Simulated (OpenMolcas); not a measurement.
**Cr³⁺ among point charges: CASSCF and CASPT2 levels and susceptibility**

How does a field of 6 point charges split the states of Cr³⁺, and what χT follows?

Method: state-averaged CASSCF and CASPT2, spin-orbit coupling by RASSI with atomic mean-field integrals. Code: OpenMolcas 26.06.

### Step 1. The atom as given

* Species: Cr³⁺ (chromium, Z = 24, 21 electrons)
* Basis: ANO-RCC-VDZP [5s4p2d1f], 34 functions
* Scalar Hamiltonian: DKH2, point nucleus
* Inactive shells: 1s 2s 2p 3s 3p
* Active space: 3 electrons in 5 orbitals (3d)
* Some configurations of this space: 3d3
* Orbitals: optimised for each spin and parity, averaged over all roots

The outer shells:

3d3
```
3d [↑ ][↑ ][↑ ][  ][  ]
```

The ion sits among 6 point charges of -2.2 e arranged as a tetragonal octahedron (D4h), 1.73 Å from the ion, with the axial distance 2.197 Å.

The work runs as a chain of OpenMolcas steps in one folder; each step below is one input file. Labels, J, g values, rates, χT and fits are worked out afterwards by a script from the matrices that RASSI stores. The input lists half of the charges; inversion (Group=XYZ) makes the rest.

### Step 2. GATEWAY and SEWARD: basis and integrals

a.inp

```
&GATEWAY
Coord
1

Cr 0.0 0.0 0.0
Basis=ANO-RCC-VDZP
Group=XYZ
NoMove
AngMom=0.0 0.0 0.0
AMFI
XField
3 Angstrom 0
1.730000 0.000000 0.000000 -2.200000
0.000000 1.730000 0.000000 -2.200000
0.000000 0.000000 2.197100 -2.200000
&SEWARD
```

The run is started by

```console
$ OMP_NUM_THREADS=1 MOLCAS_MEM=1689 MOLCAS_PROJECT=a pymolcas a.inp > a.log
```

Standard output:

```text
Basis set label: CR.ANO-RCC...5S4P2D1F.

      Electronic valence basis set:
      ------------------
      Associated Effective Charge  24.000000 au
      Associated Actual Charge     24.000000 au
      Nuclear Model: Point charge

      Shell  nPrim  nBasis  Cartesian Spherical Contaminant
         s      21       5        X
         p      15       4        X
         d      10       2                 X
         f       6       1                 X
                  Relativistic Douglas-Kroll-Hess integrals:
                    - DKH order of Hamiltonian: 2
                    - DKH order of Properties : 0
                  Atomic mean-field integrals
```

### Step 3. CASSCF: quartets of even parity, 10 roots

a.inp

```
&RASSCF
FileOrb=start.orb
Symmetry=1
Spin=4
nActEl=3 0 0
Inactive=3 6
Ras2=5 0
CIRoot=10 10 1
SDav=10
CIMx=300
Iter=120 100
PrWF=0.3
OrbListing=Nothing
MaxOrb=0
>>> COPY $Project.JobIph JOB001
```

start.orb holds the contracted functions of the basis, ordered by shell, or the orbitals of the step before.

Standard output, shortened:

```text
[...]
      Number of active orbitals                  5
[...]
      Spin quantum number                      1.5
[...]
      Active orbitals                            5   0
[...]
      Number of CSFs                            10
      Number of root(s) required                10
[...]
      Convergence after  9 iterations
[...]
      Natural orbitals and occupation numbers for root  1
      sym 1:   1.000000   1.000000   0.000000   1.000000  -0.000000
      Natural orbitals and occupation numbers for root  2
      sym 1:   0.926992   0.926992   0.073008   1.000000   0.073008
      Natural orbitals and occupation numbers for root  3
      sym 1:   1.000000   0.073008   0.073008   0.926992   0.926992
::    RASSCF root number  1 Total energy:  -1059.07269948
::    RASSCF root number  2 Total energy:  -1059.05164758
::    RASSCF root number  3 Total energy:  -1059.05164758
[...]
::    RASSCF root number  7 Total energy:  -1059.01095173
::    RASSCF root number  8 Total energy:  -1058.95381354
::    RASSCF root number  9 Total energy:  -1058.93127708
::    RASSCF root number 10 Total energy:  -1058.93127708
```

### Step 4. Reference wave functions, doublets of even parity, 40 roots

a.inp

```
&RASSCF
FileOrb=start.orb
Symmetry=1
Spin=2
nActEl=3 0 0
Inactive=3 6
Ras2=5 0
CIRoot=40 40 1
SDav=40
CIMx=300
Iter=120 100
PrWF=0.3
OrbListing=Nothing
MaxOrb=0
>>> COPY $Project.JobIph JOB002
```

Standard output, shortened:

```text
[...]
      Number of active orbitals                  5
[...]
      Spin quantum number                      0.5
[...]
      Active orbitals                            5   0
[...]
      Number of CSFs                            40
      Number of root(s) required                40
[...]
      Convergence after  7 iterations
[...]
      Natural orbitals and occupation numbers for root  1
      sym 1:   0.245041   1.714960   0.010135   0.936102   0.093763
      Natural orbitals and occupation numbers for root  2
      sym 1:   0.245041   1.714960   0.093763   0.936102   0.010135
      Natural orbitals and occupation numbers for root  3
      sym 1:   0.807593   0.977840   0.027134   0.209593   0.977840
::    RASSCF root number  1 Total energy:  -1058.99206576
::    RASSCF root number  2 Total energy:  -1058.99206576
::    RASSCF root number  3 Total energy:  -1058.98968715
[...]
::    RASSCF root number 27 Total energy:  -1058.87571106
::    RASSCF root number 28 Total energy:  -1058.87035772
::    RASSCF root number 29 Total energy:  -1058.86361446
::    RASSCF root number 30 Total energy:  -1058.85165315
```

### Step 5. State interaction with spin-orbit coupling

a.inp

```
&RASSI
NrOfJobIphs=2 10 40
1 2 3 4 5 6 7 8 9 10
1 2 3 4 5 6 7 8 9 10 11 12 13 14 15 16 17 18 19 20 21 22 23 24 25 26 27
28 29 30 31 32 33 34 35 36 37 38 39 40
IphNames
JOB001
JOB002
EJob
SpinOrbit
DIPRint=1.0
SOCoupling=1000.0
Subsets=2
Property=9
'ANGMOM' 1 'ANGMOM' 2 'ANGMOM' 3 'MLTPL  1' 1 'MLTPL  1' 2 'MLTPL  1' 3
'AMFI' 1 'AMFI' 2 'AMFI' 3
SOProperty=3
'ANGMOM' 1 'ANGMOM' 2 'ANGMOM' 3
```

The run is started by

```console
$ OMP_NUM_THREADS=1 MOLCAS_MEM=1689 MOLCAS_PROJECT=a pymolcas a.inp > a.log
```

Standard output:

```text
SPIN-FREE ENERGIES:
  (Shifted by EMIN (a.u.) =      -1059.0726994783)

 SF State       Relative EMIN(au)   Rel lowest level(eV)    D:o, cm**(-1)      L_eff

     1             0.0000000000        0.0000000000              0.0000         3.0
     2             0.0210518992        0.5728513604           4620.3578         2.9
     3             0.0210518992        0.5728513604           4620.3578         2.9
     4             0.0331775255        0.9028064599           7281.6252         2.3
     5             0.0432503242        1.1769012759           9492.3490         3.0
     6             0.0617477532        1.6802419626          13552.0654         3.0
     7             0.0617477532        1.6802419626          13552.0654         3.0
    11             0.0806337168        2.1941552134          17697.0553         3.9
    12             0.0806337168        2.1941552134          17697.0553         3.9
    13             0.0830123275        2.2588805079          18219.1000         4.0
    14             0.0898963145        2.4462033372          19729.9605         4.1
    15             0.0911667958        2.4807748938          20008.7989         4.4
    16             0.1009637857        2.7473645683          22158.9896         4.1
    17             0.1048069271        2.8519417749          23002.4617         4.5
    18             0.1048069271        2.8519417749          23002.4617         4.5
    19             0.1082614348        2.9459437182          23760.6385         4.4
    20             0.1094910755        2.9794039465          24030.5134         4.0
    21             0.1143301752        3.1110825579          25092.5731         3.6
    22             0.1143301752        3.1110825579          25092.5731         3.6
    23             0.1144673644        3.1148156662          25122.6826         3.4
    24             0.1168380068        3.1793241320          25642.9785         3.7
     8             0.1188859349        3.2350510925          26092.4467         2.0
    25             0.1291260558        3.5136989775          28339.8935         3.0
    26             0.1291260558        3.5136989775          28339.8935         3.0
    10             0.1414223948        3.8482994097          31038.6280         1.1
     9             0.1414223948        3.8482994097          31038.6280         1.1
    27             0.1465608344        3.9881234724          32166.3851         3.5
    28             0.1480787390        4.0294277606          32499.5266         2.2
    29             0.1516234346        4.1258838428          33277.4974         3.7
    30             0.1542316330        4.1968565376          33849.9308         4.2
    31             0.1542316330        4.1968565376          33849.9308         4.2
    32             0.1663501174        4.5266172976          36509.6307         4.3
    33             0.1663501174        4.5266172976          36509.6307         4.3
    34             0.1692729034        4.6061503554          37151.1081         4.0
    35             0.1886937932        5.1346196896          41413.5007         4.7
    36             0.1969884155        5.3603278606          43233.9599         3.8
    37             0.1969884155        5.3603278606          43233.9599         3.8
    38             0.2023417534        5.5059996067          44408.8817         2.9
    39             0.2090850211        5.6894932667          45888.8579         3.5
    40             0.2210463235        6.0149768882          48514.0604         2.9
Eigenvalues of complex Hamiltonian:
   -----------------------------------
  (Shifted by EMIN (a.u.) =      -1059.0726994783)

 SO State       Relative EMIN(au)   Rel lowest level(eV)    D:o, cm**(-1)     J-value

     1            -0.0001581803        0.0000000000              0.0000         2.7
     2            -0.0001581803        0.0000000000              0.0000         2.7
     3            -0.0001288788        0.0007973334              6.4309         2.5
     4            -0.0001288788        0.0007973334              6.4309         2.5
     5             0.0199511840        0.5472036775           4413.4953         2.2
     6             0.0199511840        0.5472036775           4413.4953         2.2
     7             0.0206985563        0.5675407154           4577.5246         2.6
     8             0.0206985563        0.5675407154           4577.5246         2.6
     9             0.0213619786        0.5855933562           4723.1289         2.5
    10             0.0213619786        0.5855933562           4723.1289         2.5
    11             0.0219799991        0.6024105493           4858.7688         2.2
    12             0.0219799991        0.6024105493           4858.7688         2.2
    13             0.0331102687        0.9052806147           7301.5806         2.6
    14             0.0331102687        0.9052806147           7301.5806         2.6
    15             0.0331610741        0.9066630999           7312.7311         2.9
    16             0.0331610741        0.9066630999           7312.7311         2.9
    17             0.0430541596        1.1758676711           9484.0124         2.7
    18             0.0430541596        1.1758676711           9484.0124         2.7
    19             0.0431915041        1.1796050061           9514.1560         2.5
    20             0.0431915041        1.1796050061           9514.1560         2.5
    21             0.0615609770        1.6794638266          13545.7893         2.7
    22             0.0615609770        1.6794638266          13545.7893         2.7
    23             0.0617339612        1.6841709676          13583.7549         3.1
    24             0.0617339612        1.6841709676          13583.7549         3.1
    25             0.0618391093        1.6870321914          13606.8323         3.0
    26             0.0618391093        1.6870321914          13606.8323         3.0
    27             0.0619573863        1.6902506741          13632.7911         2.6
    28             0.0619573863        1.6902506741          13632.7911         2.6
    29             0.0799598603        2.1801229473          17583.8774         3.7
    30             0.0799598603        2.1801229473          17583.8774         3.7
    31             0.0807639206        2.2020025428          17760.3483         3.5
    32             0.0807639206        2.2020025428          17760.3483         3.5
    33             0.0834737291        2.2757401893          18355.0825         3.7
    34             0.0834737291        2.2757401893          18355.0825         3.7
    35             0.0898117983        2.4482078368          19746.1279         3.7
    36             0.0898117983        2.4482078368          19746.1279         3.7
    37             0.0910556841        2.4820556953          20019.1293         3.4
    38             0.0910556841        2.4820556953          20019.1293         3.4
    39             0.1010207067        2.7532177725          22206.1989         3.7
    40             0.1010207067        2.7532177725          22206.1989         3.7
    41             0.1045703266        2.8498078512          22985.2504         4.0
Weights of the five most important spin-orbit-free states for each spin-orbit state.

 SO State  Total energy (au)           Spin-free states, spin, and weights
 -------------------------------------------------------------------------------------------------------
    1        -0.000158       1 1.5  0.9939    3 1.5  0.0028    2 1.5  0.0028    5 1.5  0.0001   16 0.5  0.0001
    2        -0.000158       1 1.5  0.9939    2 1.5  0.0028    3 1.5  0.0028    5 1.5  0.0001   16 0.5  0.0001
    3        -0.000129       1 1.5  0.9964    3 1.5  0.0011    2 1.5  0.0011    5 1.5  0.0011   22 0.5  0.0001
    4        -0.000129       1 1.5  0.9964    2 1.5  0.0011    3 1.5  0.0011    5 1.5  0.0011   21 0.5  0.0001
    5         0.019951       3 1.5  0.4982    2 1.5  0.4982    1 1.5  0.0022    7 1.5  0.0005    6 1.5  0.0005
    6         0.019951       3 1.5  0.4982    2 1.5  0.4982    1 1.5  0.0022    7 1.5  0.0005    6 1.5  0.0005
    7         0.020699       2 1.5  0.4968    3 1.5  0.4968    1 1.5  0.0034    4 1.5  0.0024   24 0.5  0.0001
    8         0.020699       2 1.5  0.4968    3 1.5  0.4968    1 1.5  0.0034    4 1.5  0.0024   24 0.5  0.0001
    9         0.021362       3 1.5  0.4964    2 1.5  0.4964    4 1.5  0.0044    1 1.5  0.0022   13 0.5  0.0002
   10         0.021362       3 1.5  0.4964    2 1.5  0.4964    4 1.5  0.0044    1 1.5  0.0022   13 0.5  0.0002
   11         0.021980       2 1.5  0.4977    3 1.5  0.4977    4 1.5  0.0028    6 1.5  0.0006    7 1.5  0.0006
   12         0.021980       2 1.5  0.4977    3 1.5  0.4977    4 1.5  0.0028    6 1.5  0.0006    7 1.5  0.0006
```

These steps took 9 s in all on 1 thread of Arm Neoverse V2, shared host.

Spin-free states, with their symmetry labels:

```tsv
state	degeneracy	E (cm-1)	free-ion L (%)
4B1	1	0	F (100)
4E	2	4620	F (97)
4A2	1	7282	F (59)
4B2	1	9492	F (100)
4E	2	13552	F (99)
2E	2	17697	G (44)
2A1	1	18219	G (76)
2B1	1	19730	G (70)
2A2	1	20009	H (53)
2B2	1	22159	H (58)
2E	2	23002	H (51)
2A2	1	23761	H (60)
2A1	1	24031	G (93)
2E	2	25093	G (59)
2B1	1	25123	D (51)
2B2	1	25643	G (80)
4A2	1	26092	P (59)
2E	2	28340	P (56)
4E	2	31039	P (96)
2B2	1	32166	D (56)
2A2	1	32500	P (69)
2A1	1	33277	D (51)
2E	2	33850	H (59)
2E	2	36510	H (59)
```

With spin-orbit coupling:

| E (cm-1) | Degeneracy | Label | 2S+1 | g |
| --- | --- | --- | --- | --- |
| 0.0 | 2 | E3/2 | 4 | 1.91 3.70 3.70 |
| 6.4 | 2 | E1/2 | 4 | 0.00 0.00 5.74 |
| 4413 | 2 | E3/2 | 4 | 0.43 0.43 2.57 |
| 4578 | 2 | E3/2 | 4 | 0.72 0.72 1.25 |
| 4723 | 2 | E1/2 | 4 | 0.38 0.38 4.97 |
| 4859 | 2 | E1/2 | 4 | 0.59 0.59 8.81 |
| 7302 | 2 | E3/2 | 4 | 0.00 0.00 5.97 |
| 7313 | 2 | E1/2 | 4 | 1.99 4.05 4.05 |
| 9484 | 2 | E3/2 | 4 | 2.09 3.64 3.64 |
| 9514 | 2 | E1/2 | 4 | 0.00 0.00 6.25 |
| 13546 | 2 | E3/2 | 4 | 2.29 2.29 4.72 |
| 13584 | 2 | E3/2 | 4 | 0.57 2.64 2.64 |
| 13607 | 2 | E1/2 | 4 | 0.07 0.07 2.81 |
| 13633 | 2 | E1/2 | 4 | 0.18 0.18 6.97 |
| 17584 | 2 | E3/2 | 2 | 0.15 0.15 3.95 |
| 17760 | 2 | E1/2 | 2 | 0.28 1.74 1.74 |
| 18355 | 2 | E1/2 | 2 | 1.52 3.58 3.58 |
| 19746 | 2 | E3/2 | 2 | 1.98 1.98 2.00 |
| 20019 | 2 | E1/2 | 2 | 1.41 1.73 1.73 |
| 22206 | 2 | E3/2 | 2 | 1.61 1.61 1.71 |
| 22985 | 2 | E1/2 | 2 | 0.27 0.27 2.78 |
| 23041 | 2 | E3/2 | 2 | 0.05 0.45 0.45 |
| 23825 | 2 | E1/2 | 2 | 1.19 2.29 2.29 |
| 24084 | 2 | E1/2 | 2 | 1.89 1.89 3.05 |

The table of states holds 24 of 37 computed; the rest, higher up, is left out. Principal g values are given for doublets only; a zero marks a field direction without first-order Zeeman splitting.

Powder χT (cm³ K/mol): 1.24 at 2 K, 1.48 at 5 K, 1.59 at 10 K, 1.63 at 20 K, 1.65 at 50 K, 1.67 at 100 K, 1.69 at 150 K, 1.71 at 200 K, 1.73 at 250 K, 1.74 at 300 K.

Orbitals of the lowest block (energies include the constant potential of the surroundings):

```tsv
shell	space	energy (hartree)	mean occupation	⟨r²⟩ (bohr²)
1s	inactive	-219.7958	2.000	0.00539
2s	inactive	-24.3846	2.000	0.100
2p	inactive	-20.0187	6.000	0.0824
3s	inactive	-1.1082	2.000	0.911
3p	inactive	0.2003	6.000	1.04
3d	RAS2		3.000	1.62
```

### Step 6. CASPT2: IPEA 0.25, imaginary shift 0.1 (closed shells correlated: 3s 3p)

a.inp

```
>>> COPY JOB001 $Project.JobIph
&CASPT2
Multistate=10 1 2 3 4 5 6 7 8 9 10
NoMult
Frozen=2 3
IPEA=0.25
Imaginary=0.1
MaxIter=60
WThr=0.0 0.3 0.05
PrWF=0.5
NoMix
>>> COPY JOB002 $Project.JobIph
&CASPT2
Multistate=40 1 2 3 4 5 6 7 8 9 10 11 12 13 14 15 16 17 18 19 20 21 22
23 24 25 26 27 28 29 30 31 32 33 34 35 36 37 38 39 40
NoMult
Frozen=2 3
IPEA=0.25
Imaginary=0.1
MaxIter=60
WThr=0.0 0.3 0.05
PrWF=0.5
NoMix
```

Standard output, shortened:

```text
[...]
      Active orbitals                            5   0
[...]
      E2 (Variational):          -0.2613772793
      Total energy:           -1059.3340767576
[...]
::    CASPT2 Root  1     Total energy:  -1059.33407676
::    CASPT2 Root  2     Total energy:  -1059.31353602
[...]
::    CASPT2 Root 27     Total energy:  -1059.14633198
::    CASPT2 Root 28     Total energy:  -1059.15824996
::    CASPT2 Root 29     Total energy:  -1059.13831427
::    CASPT2 Root 30     Total energy:  -1059.13627880
```

This run took 2.9 s in all on 1 thread of Arm Neoverse V2, shared host.

SS-CASPT2: lowest energy less the reference's lowest, -0.2614 hartree; reference weights 0.948 to 0.959.

States without spin-orbit coupling:

```tsv
state	degeneracy	E (cm-1)	free-ion L (%)
4B1	1	0	F (100)
4E	2	4508	F (97)
4A2	1	5892	F (59)
4B2	1	10500	F (100)
4E	2	14097	F (99)
2A1	1	15163	G (76)
2E	2	15847	G (44)
2B1	1	17326	G (70)
2A2	1	17685	H (53)
2B2	1	18653	H (58)
2A2	1	21082	H (60)
2A1	1	21270	G (93)
2E	2	21297	H (51)
2B1	1	21372	D (51)
2E	2	22318	G (59)
2B2	1	22786	G (80)
2E	2	25127	P (56)
4A2	1	25201	P (59)
2B2	1	28537	D (56)
4E	2	28886	P (96)
2A2	1	29627	P (69)
2A1	1	30357	D (51)
2E	2	31656	H (59)
2E	2	34655	H (59)
```

With spin-orbit coupling:

| E (cm-1) | Degeneracy | Label | 2S+1 | g |
| --- | --- | --- | --- | --- |
| 0 | 2 | E3/2 | 4 | 1.92 3.69 3.69 |
| 8 | 2 | E1/2 | 4 | 0.00 0.00 5.77 |
| 4300 | 2 | E3/2 | 4 | 0.43 0.43 2.58 |
| 4460 | 2 | E3/2 | 4 | 0.73 0.73 1.20 |
| 4600 | 2 | E1/2 | 4 | 0.63 0.63 4.67 |
| 4740 | 2 | E1/2 | 4 | 1.03 1.03 8.52 |
| 5920 | 2 | E3/2 | 4 | 0.00 0.00 5.92 |
| 5940 | 2 | E1/2 | 4 | 1.99 4.27 4.27 |
| 10480 | 2 | E3/2 | 4 | 2.08 3.59 3.59 |
| 10520 | 2 | E1/2 | 4 | 0.00 0.00 6.22 |
| 14090 | 2 | E3/2 | 4 | 2.53 2.53 4.48 |
| 14120 | 2 | E3/2 | 4 | 0.34 2.93 2.93 |
| 14140 | 2 | E1/2 | 4 | 1.69 2.38 2.38 |
| 14160 | 2 | E1/2 | 4 | 2.31 2.31 5.77 |
| 15160 | 2 | E1/2 | 2 | 0.65 0.65 1.79 |
| 15730 | 2 | E3/2 | 2 | 0.18 0.18 3.93 |
| 16080 | 2 | E1/2 | 2 | 0.07 1.14 1.14 |
| 17350 | 2 | E3/2 | 2 | 1.97 1.97 1.99 |
| 17700 | 2 | E1/2 | 2 | 1.36 1.77 1.77 |
| 18720 | 2 | E3/2 | 2 | 1.69 1.98 1.98 |
| 21030 | 2 | E1/2 | 2 | 0.05 0.05 1.12 |
| 21260 | 2 | E3/2 | 2 | 0.83 0.83 0.94 |
| 21290 | 2 | E1/2 | 2 | 0.09 1.18 1.18 |
| 21430 | 2 | E1/2 | 2 | 0.55 1.33 1.33 |

Powder χT (cm³ K/mol): 1.19 at 2 K, 1.43 at 5 K, 1.56 at 10 K, 1.62 at 20 K, 1.65 at 50 K, 1.67 at 100 K, 1.69 at 150 K, 1.71 at 200 K, 1.73 at 250 K, 1.74 at 300 K.

### Step 7. The methods side by side

A. CASSCF
B. SS-CASPT2, IPEA 0.25, imaginary shift 0.1 (closed shells correlated: 3s 3p)

```tsv
method	ground state	first state of that spin (cm-1)	first gap with spin-orbit (cm-1)	χT at 300 K
A	4B1	4E 4620	6.4	1.74
B	4B1	4E 4508	7.9	1.74
```

### Step 8. What came out

| quantity | value |
| --- | --- |
| method | SS-CASPT2, IPEA 0.25, imaginary shift 0.1 (closed shells correlated: 3s 3p) |
| spin-free ground state | 4B1, 1-fold in its orbital part |
| first state of the same spin within the active space | 4E at 4510 cm⁻¹ |
| lowest level | 2-fold E3/2, g = 1.92, 3.69, 3.69 |
| next level | 7.9 cm⁻¹ |
| χT at 300 K | 1.74 cm³ K/mol |
| effective moment at 300 K | 3.73 μB |

Cost by method:

```tsv
method	time of its own steps	time with the reference
A. CASSCF	9 s	9 s
B. SS-CASPT2, IPEA 0.25, imaginary shift 0.1, +3s 3p	2.9 s	12 s
```

Times are of one thread on a shared host.

**Reading.** The spin-free ground state (4B1) comes to 100 % from free-ion F terms and keeps the highest spin of the shell. χT at 300 K is 1.74, against 1.88 cm³ K/mol for the spin alone; near agreement at one temperature doesn't show that the orbital moment is quenched. The field of point charges can differ much from that of real complexes. Point charges carry no covalency, so the field is a model and not that of real ligands.
